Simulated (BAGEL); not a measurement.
# C2H5ClSi (SMILES ClC1C[SiH2]1): a chain of runs, part 2 of 2

BAGEL 1.2.2.

**5. Bond 2-1 at 4.930 A: the energy at PBE0/def2-SV(P) (density fitting with svp-jkfit) (run 15)**

File input.json:

```json
{ "bagel" : [

{
  "title" : "molecule",
  "basis" : "def2-sv_p_.json",
  "df_basis" : "svp-jkfit",
  "geometry" : [
    { "atom" : "Cl", "xyz" : [ -1.72320913, -3.47481895, -9.58138388 ] },
    { "atom" : "C", "xyz" : [ -0.83639278,  0.70581271, -1.30372205 ] },
    { "atom" : "C", "xyz" : [  1.75820119,  0.57655544, -0.02702308 ] },
    { "atom" : "Si", "xyz" : [ -0.78896066, -1.08678149,  1.70812344 ] },
    { "atom" : "H", "xyz" : [ -1.69999762,  2.56360246, -1.35020932 ] },
    { "atom" : "H", "xyz" : [  3.13562256, -0.60905873, -0.97925608 ] },
    { "atom" : "H", "xyz" : [  2.54300445,  2.36007896,  0.61246024 ] },
    { "atom" : "H", "xyz" : [ -0.85566799, -3.87034808,  1.58491330 ] },
    { "atom" : "H", "xyz" : [ -1.93489058,  0.06009329,  3.98221986 ] }
  ]
},
{
  "title" : "ks",
  "xc_func" : "pbe0"
},
{
  "title" : "print",
  "file" : "orbitals.molden",
  "orbitals" : true
}

]}
```

The basis set def2-SV(P) is read from a file made from the Basis Set Exchange's data (not shown).

On the command line:

```sh
$ BAGEL_NUM_THREADS=1 BAGEL input.json > input.out
```

Standard output:

```text
* using 1 threads per process

  ===============================================================
  ===============================================================

  *** Geometry ***

  { "atom" : "Cl", "xyz" : [     -1.723209,     -3.474819,     -9.581384 ] },
  { "atom" : "C", "xyz" : [     -0.836393,      0.705813,     -1.303722 ] },
  { "atom" : "C", "xyz" : [      1.758201,      0.576555,     -0.027023 ] },
  { "atom" : "Si", "xyz" : [     -0.788961,     -1.086781,      1.708123 ] },
  { "atom" : "H", "xyz" : [     -1.699998,      2.563602,     -1.350209 ] },
  { "atom" : "H", "xyz" : [      3.135623,     -0.609059,     -0.979256 ] },
  { "atom" : "H", "xyz" : [      2.543004,      2.360079,      0.612460 ] },
  { "atom" : "H", "xyz" : [     -0.855668,     -3.870348,      1.584913 ] },
  { "atom" : "H", "xyz" : [     -1.934891,      0.060093,      3.982220 ] },

  Number of auxiliary basis functions:      496

  Since a DF basis is specified, we compute 2- and 3-index integrals:
    o Being stored without compression. Storage requirement is 0.022 GB

  Number of basis functions:       74
  Number of electrons      :       48

    * METHOD: MOLECULE                             0.22

  *** Kohn-Sham DFT ***

    * Removing 15173 points whose weight is below 1.00e-10
    * Grid points: 118981

  === Nuclear Repulsion ===
   146.6115767160

       - DIIS with orbital gradients will be used.

  === KS iteration (pbe0 / def2-sv_p_.json) ===
      0       -806.87879891          0.11977381           0.34
      1       -802.46709409          0.10129979           0.33
      2       -718.70613808          0.03742488           0.35
      3       -600.19765650          0.18758635           0.34
      4       -666.51129840          0.17817251           0.35
      5       -667.13786534          0.17671167           0.35
      6       -667.36928361          0.17621587           0.33
      7       -599.99333044          0.19298204           0.34
      8       -688.00929655          0.09042579           0.32
      9       -795.54834700          0.13095590           0.32
     10       -800.16573755          0.11068879           0.32
     11       -799.72709585          0.12091504           0.32
     12       -800.08793416          0.11728539           0.33
     13       -799.32157365          0.12294546           0.34
     14       -688.54432603          0.06290563           0.34
     15       -669.60815298          0.17172923           0.33
     16       -668.88887045          0.17406314           0.34
     17       -668.55956109          0.17341935           0.33
     18       -605.02348622          0.16462945           0.35
     19       -603.55426820          0.16527504           0.33
     20       -639.85795160          0.08965165           0.35
     21       -789.99597686          0.14828178           0.33
     22       -795.93719657          0.11819836           0.33
     23       -670.31480378          0.16599696           0.33
     24       -669.87935616          0.16605597           0.33
     25       -669.68004228          0.16879831           0.33
     26       -645.15137751          0.14737022           0.33
     27       -807.43841350          0.06733172           0.33
     28       -821.21052236          0.05837730           0.33
     29       -817.85571301          0.05709987           0.34
     30       -827.63734671          0.02134261           0.34
     31       -819.11685045          0.03643180           0.33
     32       -827.84823340          0.00789108           0.33
     33       -827.86715443          0.00568758           0.33
     34       -827.38587018          0.01647791           0.33
     35       -827.93528092          0.00890791           0.33
     36       -827.88847739          0.00777213           0.33
     37       -827.47216726          0.01489936           0.33
     38       -827.49240809          0.01573082           0.33
     39       -827.70894861          0.01653721           0.34
     40       -827.91237298          0.00675655           0.33
     41       -827.80051710          0.01463481           0.33
     42       -827.81997113          0.01409729           0.33
     43       -827.99527881          0.00179623           0.32
     44       -827.94430243          0.00836236           0.32
     45       -827.93876305          0.00877208           0.32
     46       -827.99648538          0.00128512           0.32
     47       -827.99655201          0.00129128           0.34
     48       -827.99769004          0.00063824           0.35
     49       -827.99794250          0.00046058           0.33
     50       -827.99820558          0.00020738           0.35
     51       -827.99833019          0.00065721           0.33
     52       -827.99835881          0.00028026           0.36
     53       -827.99872436          0.00011245           0.35
     54       -827.99289695          0.00281209           0.34
     55       -827.99539649          0.00215826           0.34
     56       -827.99871593          0.00018229           0.33
     57       -827.99879246          0.00019153           0.33
     58       -827.99891431          0.00008884           0.33
     59       -827.99898288          0.00006138           0.33
     60       -827.99893338          0.00009618           0.34
     61       -827.99900848          0.00007743           0.33
     62       -827.99910170          0.00005639           0.34
     63       -827.99918559          0.00013481           0.34
     64       -827.99922489          0.00014929           0.34
     65       -827.99899469          0.00069551           0.34
     66       -827.99921167          0.00050109           0.33
     67       -827.99933688          0.00022870           0.32
     68       -827.99944035          0.00016701           0.33
     69       -827.99947554          0.00007567           0.33
     70       -827.99948584          0.00011599           0.33
     71       -827.99949460          0.00003359           0.33
     72       -827.99947128          0.00020423           0.33
     73       -827.99950235          0.00002768           0.33
     74       -827.99950561          0.00002032           0.33
     75       -827.99950636          0.00001965           0.33
     76       -827.99950682          0.00001766           0.33
     77       -827.99950709          0.00000038           0.33
     78       -827.99950709          0.00000038           0.33
     79       -827.99950709          0.00000008           0.32
     80       -827.99950709          0.00000004           0.32
     81       -827.99950709          0.00000003           0.32
     82       -827.99950709          0.00000002           0.32
     83       -827.99950709          0.00000002           0.33
     84       -827.99950709          0.00000001           0.35
     85       -827.99950709          0.00000001           0.34
     86       -827.99950709          0.00000001           0.33
     87       -827.99950709          0.00000001           0.35
     88       -827.99950709          0.00000001           0.34
    * SCF iteration converged.

    * Permanent dipole moment:
           (   -0.708184,    -1.273471,    -3.718134) a.u.

    * METHOD: KS                                  30.28

    * METHOD: PRINT                                0.01

  ===============================================================
```

Run time: 31 s. Hardware: 1 thread of Arm Neoverse V1, shared host; peak memory 0.44 GiB.

**6. Overview of the runs**

```
run                                               level  frozen core orbitals              partner  energy (Eh)  dipole moment (D)  HOMO energy (eV)  LUMO energy (eV)  wall time
  1    PBE0/def2-SV(P) (density fitting with svp-jkfit)                     –  bond 2-1 at 1.497 A  -828.137890               1.07             -6.36              0.45      7.2 s
  2  RI-MP2/def2-SV(P) (density fitting with svp-jkfit)                    12  bond 2-1 at 1.761 A  -827.186224                  –                 –                 –      1.5 s
  3    PBE0/def2-SV(P) (density fitting with svp-jkfit)                     –  bond 2-1 at 1.761 A  -828.187913               1.84             -6.93              0.22      7.8 s
  4  RI-MP2/def2-SV(P) (density fitting with svp-jkfit)                    12  bond 2-1 at 2.025 A  -827.168030                  –                 –                 –      1.6 s
  5    PBE0/def2-SV(P) (density fitting with svp-jkfit)                     –  bond 2-1 at 2.025 A  -828.170744               2.77             -7.29             -1.15      8.4 s
  6  RI-MP2/def2-SV(P) (density fitting with svp-jkfit)                    12  bond 2-1 at 2.377 A  -827.122054                  –                 –                 –      1.7 s
  7    PBE0/def2-SV(P) (density fitting with svp-jkfit)                     –  bond 2-1 at 2.377 A  -828.128357               4.19             -7.43             -2.85      8.1 s
  8  RI-MP2/def2-SV(P) (density fitting with svp-jkfit)                    12  bond 2-1 at 2.817 A  -827.069363                  –                 –                 –      1.8 s
  9    PBE0/def2-SV(P) (density fitting with svp-jkfit)                     –  bond 2-1 at 2.817 A  -828.081247               5.84             -7.09             -4.03        9 s
 10  RI-MP2/def2-SV(P) (density fitting with svp-jkfit)                    12  bond 2-1 at 3.345 A  -827.024390                  –                 –                 –      1.9 s
 11    PBE0/def2-SV(P) (density fitting with svp-jkfit)                     –  bond 2-1 at 3.345 A  -828.042756               7.38             -6.76             -4.78       10 s
 12  RI-MP2/def2-SV(P) (density fitting with svp-jkfit)                    12  bond 2-1 at 4.049 A  -826.992201                  –                 –                 –      2.1 s
 13    PBE0/def2-SV(P) (density fitting with svp-jkfit)                     –  bond 2-1 at 4.049 A  -828.014638               8.82             -6.56             -5.26       17 s
 14  RI-MP2/def2-SV(P) (density fitting with svp-jkfit)                    12  bond 2-1 at 4.930 A  -826.982392                  –                 –                 –      4.2 s
 15    PBE0/def2-SV(P) (density fitting with svp-jkfit)                     –  bond 2-1 at 4.930 A  -827.999507              10.15             -6.33             -5.51       31 s
```

**7. What came out**

This closing draws on all 2 parts.

```
                                  quantity          value
 bond 2-1 at 4.930 A, run 15: total energy  -827.99951 Eh
bond 2-1 at 4.930 A, run 15: dipole moment        10.15 D
  bond 2-1 at 4.930 A, run 15: HOMO energy       -6.33 eV
  bond 2-1 at 4.930 A, run 15: LUMO energy       -5.51 eV
bond 2-1 at 4.930 A, run 15: HOMO–LUMO gap        0.82 eV
```

In words: In runs 10, 11, 12, 13, 14, 15 a closed-shell determinant meets a far-stretched bond, which it describes badly. All runs together took 1.9 min, the longest 31 s.
